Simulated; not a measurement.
# Tl2Ag: a trial structure relaxed

Aim: relax Tl2Ag from this start, ThCu2 type (P6/mmm, No. 191), and see where it ends.

Method: DFT PBE, scalar-relativistic, plane waves, PAW.

## (1) The system as given

Symmetry: P6/mmm, No. 191, hexagonal system. The conventional cell has a = 4.796 Å, b = 4.796 Å, c = 3.787 Å, α = 90.00°, β = 90.00°, γ = 120.00°. Around Tl (site symmetry -6m2) lie 3 Tl at 2.77 Å. Ag (site symmetry 6/mmm) has 12 Tl at 3.35 Å and 2 Ag at 3.79 Å as nearest neighbours.

Coordinates:

```
Tl Ag
1.0
     4.79639    0.00000    0.00000
    -2.39820    4.15380    0.00000
     0.00000    0.00000    3.78663
Tl Ag
2 1
Direct
  0.33333 0.66667 0.50000
  0.66667 0.33333 0.50000
  0.00000 0.00000 0.00000
```

## (2) Probe: one point at the start

Contents of input.yaml:

```yaml
crystal:
  lattice:
    - [4.7963942697, 0.0, 0.0]
    - [-2.3981971348, 4.1537992841, 0.0]
    - [0.0, 0.0, 3.7866274357]
  atoms:
    - { symbol: Tl, position: [0.3333333333, 0.6666666667, 0.5] }
    - { symbol: Tl, position: [0.6666666667, 0.3333333333, 0.5] }
    - { symbol: Ag, position: [0.0, 0.0, 0.0] }
basis:
  ecutwfc: 420
kpoints:
  mp_grid: { grid: [6, 6, 6] }
hamiltonian:
  xc: pbe
scf:
  occupations: { method: gaussian, width: 0.1 }
  lower_state_search: "off"
output:
  forces: true
  stress: true
  eigenvalues: true
```

Started as:

```sh
dft run input.yaml --threads 1 --pin off --max-ram 2560MiB --backend cpu --events-out ev --progress --plain --runs-dir out
```

Standard output, cut to the lines that bear on the results:

```text
Warning: RAYON_NUM_THREADS=1 ignored (pool sized by the plan → 1); use --threads N
[...]
Pseudopotentials: kind: paw
Pseudopotential: Tl, paw, valence charge 13, recommended cutoff 420 eV (normal), Tl.paw
Pseudopotential: Ag, paw, valence charge 19, recommended cutoff 420 eV (normal), Ag.paw
Functional definition: PBE
[...]
Crystal: 3 atoms, lattice volume = 75.442 Å³
Basis set: ecut = 420 eV, 1477 PW (Γ), exchange–correlation on 72×72×54 points (8 copies of the dense FFT grid, shifted against one another)
Bands: 27, of which v1, the nominal top of the filled ones, is band 23 counted from 1 (22 counted from 0)
Symmetry: 24 space group operations
Space group: P6/mmm (ITA 191), of the structure as read, at distance tolerance 4.2e-5 Å
[...]
SCF iter   7: F=-30477.535517 eV  HF=-30477.535517 eV  |F-HF|=6.98e-10  |Δ(HF+E_count)|=   7.44e-8  Δρ=4.60e-6  dr2=2.32e-8  ethr=2.22e-10  ⟨swp⟩=5.8  Hψ=2663  notcnv=0
[...]
SCF converged after 7 iterations
Free energy (F): -30477.535517 eV
[...]
E sigma→0 (E₀):  -30477.532678 eV
Entropy (-TS):   -0.005678 eV (-1.893 meV/atom)
Fermi energy:    11.823643 eV
[...]
--- Forces (eV/Å), atoms counted from 1 ---
  atom   1  Tl     0.00000000     0.00000000     0.00000000
  atom   2  Tl    -0.00000000     0.00000000     0.00000000
  atom   3  Ag    -0.00000000     0.00000000     0.00000000
[...]
--- Stress (GPa, compression-positive) ---
       11.971425       0.000000       0.000000
        0.000000      11.971425       0.000000
        0.000000       0.000000      -1.201701
  P = ⅓ Tr σ = 7.5804 GPa (75.804 kbar)
--- Band table (eV; the first three rows and the last of 28) ---
[... band rows left out ...]
[...]
```

Run time: 2.6 s. Hardware: 1 thread of Arm Neoverse V2, shared host; peak memory 0.34 GiB.

The probe gives pressure 7.6 GPa, largest force 0.00 eV/Å, gap on this mesh none (metal). With stress or forces this large, a rough relaxation on a coarse mesh goes ahead of the careful one.

## (3) A loose first relaxation

Changes to input.yaml since step 2:

```diff
@@ -12,3 +12,3 @@
 kpoints:
-  mp_grid: { grid: [6, 6, 6] }
+  mp_grid: { grid: [6, 6, 4] }
 hamiltonian:
@@ -22 +22,6 @@
   eigenvalues: true
+relax:
+  adjacent_minimum: "off"
+  f_tol: 0.04
+  max_steps: 70
+  cell: { stress_tol: 0.4 }
```

Started as:

```sh
dft run input.yaml --threads 1 --pin off --max-ram 2560MiB --backend cpu --events-out ev --progress --plain --runs-dir out
```

Standard output:

```text
Warning: RAYON_NUM_THREADS=1 ignored (pool sized by the plan → 1); use --threads N
Engine: dft, aarch64-unknown-linux-gnu
[... 4 set-up lines as earlier in the session ...]
  parameter kappa = 0.804
  parameter beta = 0.06672455060314922
  exchange = pbe_x(kappa = kappa, mu = beta*pi^2/3)
  correlation = pbe_c(beta = beta)
Crystal: 3 atoms, lattice volume = 75.442 Å³
Basis set: ecut = 420 eV, 1477 PW (Γ), exchange–correlation on 72×72×54 points (8 copies of the dense FFT grid, shifted against one another)
Bands: 27, of which v1, the nominal top of the filled ones, is band 23 counted from 1 (22 counted from 0)
[... 2 set-up lines as earlier in the session ...]
k-points: 21 of 144
Non-local potential: Tl, projectors of the file, l = 0: 2, l = 1: 2, l = 2: 2, l = 3: 1
Non-local potential: Ag, projectors of the file, l = 0: 3, l = 1: 2, l = 2: 2, l = 3: 1
PAW form: soft (Blöchl's): semilocal exchange-correlation on the pseudo side does not see the compensation charge
PAW one-centre angular grid: Tl, 590 points (default); XC on 64 Gauss nodes
PAW one-centre angular grid: Ag, 590 points (default); XC on 64 Gauss nodes
Initial density: superposition of atomic densities (neutral atoms: chi_scale 0, normalization atom), corrected by the library's trained network
Initial wavefunctions: pseudopotential atomic-orbital guess
Functional: x = pbe(κ = 0.804, μ = 0.2195149727645171), c = pbe(β = 0.06672455060314922)
SCF iter   1: F=—  HF=-30477.482121 eV  |F-HF|=—  |Δ(HF+E_count)|=         —  Δρ=1.89e-3  dr2=5.53e-3  ethr=1.77e-3  ⟨swp⟩=5.8  Hψ=2171  notcnv=0
preconditioner: auto → Kerker (q_TF=auto, 2.503 Å⁻¹)  [metal: Δε(μ)=0.094 eV  Ē_g=11.813 eV  σ=0.100 eV  W_gap=0.48  n_scr=20 (ndim 8)  ℏωp=26.0 eV  f_vac=0.000  D(μ)=1.49/eV (n_scr^D=8)]
SCF iter   2: F=—  HF=-30477.483954 eV  |F-HF|=—  |Δ(HF+E_count)|=   1.83e-3  Δρ=1.26e-3  dr2=2.78e-3  ethr=1.23e-5  ⟨swp⟩=2.4  Hψ=1096  notcnv=0
SCF iter   3: F=—  HF=-30477.483198 eV  |F-HF|=—  |Δ(HF+E_count)|=   7.55e-4  Δρ=2.95e-4  dr2=1.60e-4  ethr=6.19e-6  ⟨swp⟩=2.2  Hψ=771  notcnv=0
SCF iter   4: F=—  HF=-30477.483156 eV  |F-HF|=—  |Δ(HF+E_count)|=   4.22e-5  Δρ=1.80e-4  dr2=2.39e-5  ethr=3.56e-7  ⟨swp⟩=2.0  Hψ=705  notcnv=0
SCF iter   5: F=—  HF=-30477.483142 eV  |F-HF|=—  |Δ(HF+E_count)|=   1.38e-5  Δρ=9.76e-5  dr2=6.25e-6  ethr=5.31e-8  ⟨swp⟩=2.0  Hψ=1021  notcnv=0
SCF iter   6: F=—  HF=-30477.483141 eV  |F-HF|=—  |Δ(HF+E_count)|=   8.17e-7  Δρ=2.70e-5  dr2=8.00e-7  ethr=1.39e-8  ⟨swp⟩=2.0  Hψ=998  notcnv=0
SCF iter   7: F=-30477.483141 eV  HF=-30477.483141 eV  |F-HF|=2.48e-8  |Δ(HF+E_count)|=   1.25e-8  Δρ=6.68e-6  dr2=4.99e-8  ethr=2.22e-10  ⟨swp⟩=4.6  Hψ=2413  notcnv=0
SCF 1 converged in 7 iterations: F = -30477.483141 eV  dr2 = 4.99e-8
relax step   1: F+E_penalty+E_count = -30477.48314140 eV  Δ(F+E_penalty+E_count) = +0.000e0 eV  max|allowed force component| = 1.542e-17 eV/Å  Δτ_max = 0.0000 Å  P = +7.479 GPa  Ω = 75.442 Å³  (7 SCF iters, dr2 threshold 1.00e-7 eV, accepted)
Crystal: 3 atoms, lattice volume = 81.867 Å³
Basis set: ecut = 420 eV, 1591 PW (Γ), exchange–correlation on 72×72×54 points (8 copies of the dense FFT grid, shifted against one another)
Initial density: handed on by an earlier stage of this run
Initial wavefunctions: those handed on with the density
iter 1 solved again at ethr=9.44e-5 eV; its pass at ethr=3.10e-3 eV (dr2=4.25e-2 eV) is discarded
SCF iter   1: F=—  HF=-30477.893905 eV  |F-HF|=—  |Δ(HF+E_count)|=         —  Δρ=5.69e-3  dr2=4.33e-2  ethr=9.44e-5  ⟨swp⟩=1.2  Hψ=3141  notcnv=0
preconditioner: auto → Resta (q_TF=auto, 2.469 Å⁻¹)  ε∞=5.8  [insulator: Δε(μ)=0.177 eV  Ē_g=11.453 eV  σ=0.100 eV  W_gap=0.71  n_scr=20 (ndim 8)  ℏωp=25.0 eV  f_vac=0.000  D(μ)=0.87/eV (n_scr^D=0)  ε∞_Penn≈5.8]
SCF iter   2: F=—  HF=-30477.884255 eV  |F-HF|=—  |Δ(HF+E_count)|=   9.65e-3  Δρ=2.74e-3  dr2=6.35e-3  ethr=9.44e-5  ⟨swp⟩=2.0  Hψ=689  notcnv=0
SCF iter   3: F=—  HF=-30477.883106 eV  |F-HF|=—  |Δ(HF+E_count)|=   1.15e-3  Δρ=1.18e-3  dr2=1.55e-3  ethr=1.41e-5  ⟨swp⟩=1.7  Hψ=903  notcnv=0
SCF iter   4: F=—  HF=-30477.882917 eV  |F-HF|=—  |Δ(HF+E_count)|=   1.89e-4  Δρ=2.17e-4  dr2=3.30e-5  ethr=3.44e-6  ⟨swp⟩=2.1  Hψ=717  notcnv=0
SCF iter   5: F=—  HF=-30477.882926 eV  |F-HF|=—  |Δ(HF+E_count)|=   8.92e-6  Δρ=4.63e-5  dr2=1.52e-6  ethr=7.34e-8  ⟨swp⟩=2.1  Hψ=889  notcnv=0
SCF iter   6: F=-30477.882927 eV  HF=-30477.882927 eV  |F-HF|=1.10e-8  |Δ(HF+E_count)|=   1.21e-6  Δρ=1.39e-5  dr2=1.40e-7  ethr=6.67e-10  ⟨swp⟩=6.4  Hψ=2475  notcnv=0
SCF 2 converged in 6 iterations: F = -30477.882927 eV  dr2 = 1.40e-7
relax step   2: F+E_penalty+E_count = -30477.88292683 eV  Δ(F+E_penalty+E_count) = -3.998e-1 eV  max|allowed force component| = 6.785e-17 eV/Å  Δτ_max = 0.0000 Å  P = +2.187 GPa  Ω = 81.867 Å³  energy of the carried Pulay correction = -2.216e-3 eV  (6 SCF iters, dr2 threshold 3.00e-7 eV, accepted)
Crystal: 3 atoms, lattice volume = 83.269 Å³
Basis set: ecut = 420 eV, 1613 PW (Γ), exchange–correlation on 72×72×54 points (8 copies of the dense FFT grid, shifted against one another)
iter 1 solved again at ethr=1.21e-5 eV; its pass at ethr=3.10e-3 eV (dr2=5.43e-3 eV) is discarded
SCF iter   1: F=—  HF=-30478.067160 eV  |F-HF|=—  |Δ(HF+E_count)|=         —  Δρ=2.34e-3  dr2=5.34e-3  ethr=1.21e-5  ⟨swp⟩=2.0  Hψ=3310  notcnv=0
preconditioner: auto → Kerker (q_TF=auto, 2.462 Å⁻¹)  [metal: Δε(μ)=0.058 eV  Ē_g=11.316 eV  σ=0.100 eV  W_gap=0.31  n_scr=26 (ndim 8)  ℏωp=24.8 eV  f_vac=0.000  D(μ)=1.62/eV (n_scr^D=8)]
SCF iter   2: F=—  HF=-30478.066632 eV  |F-HF|=—  |Δ(HF+E_count)|=   5.29e-4  Δρ=1.46e-3  dr2=2.16e-3  ethr=1.19e-5  ⟨swp⟩=1.0  Hψ=567  notcnv=0
SCF iter   3: F=—  HF=-30478.066476 eV  |F-HF|=—  |Δ(HF+E_count)|=   1.55e-4  Δρ=5.37e-4  dr2=3.31e-4  ethr=4.81e-6  ⟨swp⟩=2.6  Hψ=1006  notcnv=0
SCF iter   4: F=—  HF=-30478.066436 eV  |F-HF|=—  |Δ(HF+E_count)|=   4.07e-5  Δρ=1.53e-4  dr2=2.20e-5  ethr=7.36e-7  ⟨swp⟩=2.2  Hψ=784  notcnv=0
SCF iter   5: F=—  HF=-30478.066425 eV  |F-HF|=—  |Δ(HF+E_count)|=   1.05e-5  Δρ=3.73e-5  dr2=1.44e-6  ethr=4.89e-8  ⟨swp⟩=2.1  Hψ=855  notcnv=0
SCF iter   6: F=-30478.066425 eV  HF=-30478.066425 eV  |F-HF|=2.78e-8  |Δ(HF+E_count)|=   1.38e-8  Δρ=1.03e-5  dr2=7.61e-8  ethr=6.67e-10  ⟨swp⟩=5.3  Hψ=2389  notcnv=0
SCF 3 converged in 6 iterations: F = -30478.066425 eV  dr2 = 7.61e-8
relax step   3: F+E_penalty+E_count = -30478.06642509 eV  Δ(F+E_penalty+E_count) = -1.835e-1 eV  max|allowed force component| = 1.137e-17 eV/Å  Δτ_max = 0.0000 Å  P = +0.310 GPa  Ω = 83.269 Å³  energy of the carried Pulay correction = -2.707e-3 eV  (6 SCF iters, dr2 threshold 3.00e-7 eV, accepted)
[... from here on, the SCF cycles and remarks between the steps are left out ...]
relax step   4: F+E_penalty+E_count = -30478.21628856 eV  Δ(F+E_penalty+E_count) = -1.499e-1 eV  max|allowed force component| = 5.243e-17 eV/Å  Δτ_max = 0.0000 Å  P = -0.173 GPa  Ω = 82.252 Å³  energy of the carried Pulay correction = -2.434e-3 eV  (6 SCF iters, dr2 threshold 3.00e-7 eV, accepted)
relax step   5: F+E_penalty+E_count = -30478.35449670 eV  Δ(F+E_penalty+E_count) = -1.382e-1 eV  max|allowed force component| = 5.551e-17 eV/Å  Δτ_max = 0.0000 Å  P = -0.136 GPa  Ω = 80.600 Å³  energy of the carried Pulay correction = -1.949e-3 eV  (6 SCF iters, dr2 threshold 3.00e-7 eV, accepted)
relax step   6: F+E_penalty+E_count = -30478.38473420 eV  Δ(F+E_penalty+E_count) = -3.024e-2 eV  max|allowed force component| = 1.018e-16 eV/Å  Δτ_max = 0.0000 Å  P = +1.401 GPa  Ω = 78.481 Å³  energy of the carried Pulay correction = -1.286e-3 eV  (6 SCF iters, dr2 threshold 3.00e-7 eV, accepted)
relax step   7: F+E_penalty+E_count = -30478.38710956 eV  Δ(F+E_penalty+E_count) = -2.375e-3 eV  max|allowed force component| = 3.392e-17 eV/Å  Δτ_max = 0.0000 Å  P = -0.846 GPa  Ω = 82.461 Å³  energy of the carried Pulay correction = -2.590e-3 eV  (6 SCF iters, dr2 threshold 3.00e-7 eV, accepted)
relax step   8: F+E_penalty+E_count = -30478.39833605 eV  Δ(F+E_penalty+E_count) = -1.123e-2 eV  max|allowed force component| = 3.701e-17 eV/Å  Δτ_max = 0.0000 Å  P = -0.004 GPa  Ω = 80.554 Å³  energy of the carried Pulay correction = -1.962e-3 eV  (6 SCF iters, dr2 threshold 3.00e-7 eV, accepted)
relax step   9: F+E_penalty+E_count = -30478.39998845 eV  Δ(F+E_penalty+E_count) = -1.652e-3 eV  max|allowed force component| = 8.327e-17 eV/Å  Δτ_max = 0.0000 Å  P = +0.042 GPa  Ω = 80.578 Å³  energy of the carried Pulay correction = -1.976e-3 eV  (5 SCF iters, dr2 threshold 3.00e-7 eV, accepted)
relax step  10: F+E_penalty+E_count = -30478.41956659 eV  Δ(F+E_penalty+E_count) = -1.958e-2 eV  max|allowed force component| = 8.327e-17 eV/Å  Δτ_max = 0.0000 Å  P = +0.559 GPa  Ω = 80.578 Å³  stress off target by 8.29e-1 GPa  SCF on the basis re-selected at this cell (its energy is not comparable with the rows above)  (6 SCF iters)
relax step  11: F+E_penalty+E_count = -30478.42306696 eV  Δ(F+E_penalty+E_count) = -3.500e-3 eV  max|allowed force component| = 5.551e-17 eV/Å  Δτ_max = 0.0000 Å  P = +0.214 GPa  Ω = 81.593 Å³  energy of the carried Pulay correction = -3.144e-4 eV  (5 SCF iters, dr2 threshold 3.00e-7 eV, accepted)
iter 1 solved again at ethr=1.56e-8 eV; its pass at ethr=3.10e-3 eV (dr2=7.03e-6 eV) is discarded
SCF iter   1: F=—  HF=-30478.423379 eV  |F-HF|=—  |Δ(HF+E_count)|=         —  Δρ=2.77e-5  dr2=1.19e-7  ethr=1.56e-8  ⟨swp⟩=3.8  Hψ=3836  notcnv=0
preconditioner: auto → Resta (q_TF=auto, 2.471 Å⁻¹)  ε∞=5.8  [insulator: Δε(μ)=0.222 eV  Ē_g=11.367 eV  σ=0.100 eV  W_gap=0.83  n_scr=26 (ndim 8)  ℏωp=25.0 eV  f_vac=0.000  D(μ)=0.69/eV (n_scr^D=0)  ε∞_Penn≈5.8]
SCF iter   2: F=—  HF=-30478.423373 eV  |F-HF|=—  |Δ(HF+E_count)|=   6.00e-6  Δρ=1.43e-5  dr2=3.05e-8  ethr=2.65e-10  ⟨swp⟩=2.3  Hψ=969  notcnv=0
SCF iter   3: F=-30478.423373 eV  HF=-30478.423373 eV  |F-HF|=1.45e-9  |Δ(HF+E_count)|=   1.37e-7  Δρ=1.66e-6  dr2=1.14e-9  ethr=4.27e-12  ⟨swp⟩=3.7  Hψ=2767  notcnv=0
SCF 12 converged in 3 iterations: F = -30478.423373 eV  dr2 = 1.14e-9
relax step  12: F+E_penalty+E_count = -30478.42337306 eV  Δ(F+E_penalty+E_count) = -3.061e-4 eV  max|allowed force component| = 6.168e-17 eV/Å  Δτ_max = 0.0000 Å  P = +0.213 GPa  Ω = 81.593 Å³  stress off target by 2.76e-1 GPa  SCF on the basis re-selected at this cell (its energy is not comparable with the rows above)  (3 SCF iters)
basis re-selected at this cell: Δ(F+E_penalty+E_count) = -3.061e-4 eV, ΔP = -0.001 GPa vs the last step (what re-selecting the basis moved, of the pressure what is left beyond the Pulay correction that the steps carried, after the strain that the cell walked since its last selection, with what the two solves' SCF thresholds leave and, on support functions, any second-order correction that the steps lacked; it is no measure of the basis error at this ecutwfc). This SCF's stress stands 2.76e-1 GPa from its target on what of the cell is left free (relax.cell.stress_tol is 4.00e-1 GPa) and its largest allowed force component is 6.17e-17 eV/Å (relax.f_tol is 4.00e-2 eV/Å): within both
SCF converged after 3 iterations
Free energy (F): -30478.423373 eV
Harris-Foulkes:  -30478.423373 eV  (|F-HF|=1.45e-9)
Internal energy: -30478.419905 eV  (E = F + TS)
E sigma→0 (E₀):  -30478.421639 eV
Entropy (-TS):   -0.003468 eV (-1.156 meV/atom)
Fermi energy:    10.619262 eV
--- Per-component energies (eV) ---
  E_band       = -336.138553
  E_kinetic    = 1194.195558
  E_local      = -4791.195250  (includes V_loc(G=0)·N_el)
  E_nonlocal   = 715.433438
  E_hartree    = 2011.168688
  E_xc         = -645.079776
  E_vxc        = -517.419872  (∫ρ·V_xc dr)
  E_paw        = -24231.759835  (= ΣΔE_a)
  E_vpaw       = -959.489319  (= ΣTr[D̂ρ^β])
  E_aug_tail   = 0.000374  (compensation charges beyond the density's cutoff)
  E_ewald      = -4731.183101
  E_smearing   = -0.003468  (= −TS)
  E_closure    = -0.000000  (closes the sum)
  Σ components = -30478.423373   (vs F -30478.423373, Δ=0.00e0)
--- Forces (eV/Å), atoms counted from 1 ---
  atom   1  Tl     0.00000000     0.00000000     0.00000000
  atom   2  Tl    -0.00000000    -0.00000000     0.00000000
  atom   3  Ag     0.00000000     0.00000000     0.00000000
  max |Σ_I F_I| component: 2.78e-17 eV/Å
--- Stress (GPa, compression-positive) ---
        0.275881       0.000000       0.000000
        0.000000       0.275881       0.000000
        0.000000       0.000000       0.088263
  P = ⅓ Tr σ = 0.2133 GPa (2.133 kbar)
--- Band table (eV; the first three rows and the last of 21) ---
  k-point 0: bands = ["-81.0276", "-44.5155", "-44.5155", "-44.4990", "-1.6424", "-1.4482", "-1.0399", "-1.0399", "-0.8433", "-0.8433", "-0.6907", "-0.6907", "-0.5231", "-0.5231", "1.1486", "5.8075", "6.0120", "6.2697", "6.2697", "7.0292", "7.0292", "10.4677", "10.4697", "10.4697", "11.3863", "11.3863", "18.6643"]
  k-point 1: bands = ["-81.0264", "-44.5206", "-44.5137", "-44.5137", "-1.1551", "-1.0333", "-1.0333", "-0.9560", "-0.9560", "-0.8224", "-0.8224", "-0.8108", "-0.7349", "-0.7349", "2.2483", "6.5051", "6.5051", "6.5094", "6.5741", "6.5741", "6.9174", "10.9734", "11.3761", "11.3761", "12.7922", "12.7922", "13.1486"]
  k-point 2: bands = ["-81.0252", "-44.5422", "-44.5120", "-44.5120", "-1.2577", "-1.2577", "-0.9687", "-0.9687", "-0.9637", "-0.9637", "-0.7666", "-0.7666", "-0.7493", "-0.1513", "5.0573", "6.2075", "6.2075", "6.4743", "6.7024", "6.7024", "8.4686", "9.5263", "11.7870", "12.7893", "12.7893", "14.0316", "15.3116"]
  k-point 20: bands = ["-81.0252", "-44.5422", "-44.5120", "-44.5120", "-1.3131", "-1.1919", "-1.1209", "-1.1209", "-0.9637", "-0.9637", "-0.9187", "-0.4898", "-0.3233", "-0.3233", "5.6040", "5.6040", "6.6130", "6.6130", "7.1515", "7.3728", "7.3728", "9.5348", "9.5348", "9.9951", "12.4498", "15.9969", "15.9969"]
--- Relaxed structure (10 steps of the walk, 10 accepted, 2 SCFs on fresh bases) ---
  F+E_penalty+E_count = -30478.42337306 eV   max|allowed force component| = 6.168e-17 eV/Å   (the final SCF, on the basis selected at the relaxed cell)
  cell:  # Å, volume = 81.5933 Å³
    - [5.552745268744041, -3.3419796366889205e-11, 0.0]
    - [-2.7763726343430783, 4.8088184634929005, 0.0]
    - [0.0, 0.0, 3.0556827579099233]
  atoms:
    - { symbol: Tl, position: [0.3333333333333333, 0.6666666666666666, 0.49999999999999994] }
    - { symbol: Tl, position: [0.6666666666666666, 0.33333333333333326, 0.49999999999999994] }
    - { symbol: Ag, position: [5.33671590258514e-35, -5.66689484841651e-35, 0.0] }
```

Wall time 26 s (1 thread of Arm Neoverse V2, shared host); peak memory 0.35 GiB.

Step by step:

| step | energy from step 1 (eV/cell) | largest force component (eV/Å) | pressure (GPa) | volume (Å³) |
| --- | --- | --- | --- | --- |
| 1 | 0.0000 | 0.0000 | 7.48 | 75.44 |
| 2 | -0.3998 | 0.0000 | 2.19 | 81.87 |
| 3 | -0.5833 | 0.0000 | 0.31 | 83.27 |
| 4 | -0.7331 | 0.0000 | -0.17 | 82.25 |
| 5 | -0.8714 | 0.0000 | -0.14 | 80.60 |
| 6 | -0.9016 | 0.0000 | 1.40 | 78.48 |
| 7 | -0.9040 | 0.0000 | -0.85 | 82.46 |
| 8 | -0.9152 | 0.0000 | 0.00 | 80.55 |
| 9 | -0.9168 | 0.0000 | 0.04 | 80.58 |
| 10 | -0.9364 | 0.0000 | 0.56 | 80.58 |
| 11 | -0.9399 | 0.0000 | 0.21 | 81.59 |
| 12 | -0.9402 | 0.0000 | 0.21 | 81.59 |

Step 1 is the start. Steps 10, 12 each repeat the geometry before them on a plane-wave basis chosen anew, so the energy can jump there without any move.

|  | before | after | change |
| --- | --- | --- | --- |
| a (Å) | 4.796 | 5.553 | +15.8 % |
| b (Å) | 4.796 | 5.553 | +15.8 % |
| c (Å) | 3.787 | 3.056 | -19.3 % |
| volume (Å³/atom) | 25.15 | 27.20 | +8.2 % |
| shortest distance (Å) | 2.769 | 3.056 | +10.3 % |
| space group (0.01 Å) | P6/mmm | P6/mmm | same |

Forces and stress were held to the start's 24 operations: a distortion of lower symmetry was not tested.

## (4) Rough relaxation on the coarse mesh

Changes to input.yaml since step 3:

```diff
@@ -2,5 +2,5 @@
   lattice:
-    - [4.7963942697, 0.0, 0.0]
-    - [-2.3981971348, 4.1537992841, 0.0]
-    - [0.0, 0.0, 3.7866274357]
+    - [5.5527452687, 0.0, 0.0]
+    - [-2.7763726344, 4.8088184635, 0.0]
+    - [0.0, 0.0, 3.0556827579]
   atoms:
@@ -12,3 +12,3 @@
 kpoints:
-  mp_grid: { grid: [6, 6, 4] }
+  mp_grid: { grid: [6, 6, 6] }
 hamiltonian:
```

Started as:

```sh
dft run input.yaml --threads 1 --pin off --max-ram 2560MiB --backend cpu --events-out ev --progress --plain --runs-dir out
```

Standard output, cut to the lines that bear on the results:

```text
Warning: RAYON_NUM_THREADS=1 ignored (pool sized by the plan → 1); use --threads N
[...]
[... 4 set-up lines as earlier in the session ...]
[...]
Crystal: 3 atoms, lattice volume = 81.593 Å³
[...]
  cell:  # Å, volume = 82.3937 Å³
    - [5.566290247944502, 2.8937950745751895e-11, -7.542055325777275e-19]
    - [-2.7831451239973113, 4.820548759543051, 3.7710276629225887e-19]
    - [-4.1504026031708384e-19, -2.713692364384019e-34, 3.0706590406175445]
  atoms:
    - { symbol: Tl, position: [0.33333333333333326, 0.6666666666666666, 0.5] }
    - { symbol: Tl, position: [0.6666666666666665, 0.3333333333333333, 0.5] }
    - { symbol: Ag, position: [4.2828341510516166e-35, -2.2249978624870955e-35, -2.3182538441796384e-69] }
```

Run time: 9.4 s. Hardware: 1 thread of Arm Neoverse V2, shared host; peak memory 0.37 GiB.

Step by step:

| step | E - E(step 1) (eV/cell) | largest force component (eV/Å) | pressure (GPa) | volume (Å³) |
| --- | --- | --- | --- | --- |
| 1 | 0.0000 | 0.0000 | 0.39 | 81.59 |
| 2 | -0.0010 | 0.0000 | 0.05 | 82.39 |
| 3 | -0.0012 | 0.0000 | 0.05 | 82.39 |

Step 1 is the start. Step 3 repeats the geometry before it on a plane-wave basis chosen anew for that cell, so its energy need not be comparable with the rows above.

|  | before | after | change |
| --- | --- | --- | --- |
| a (Å) | 5.553 | 5.566 | +0.2 % |
| b (Å) | 5.553 | 5.566 | +0.2 % |
| c (Å) | 3.056 | 3.071 | +0.5 % |
| volume (Å³/atom) | 27.20 | 27.46 | +1.0 % |
| shortest distance (Å) | 3.056 | 3.071 | +0.5 % |
| space group (0.01 Å) | P6/mmm | P6/mmm | same |

The run keeps the 24 symmetry operations of the start, so it could not have lowered the symmetry.

[end of part 1 of 2]
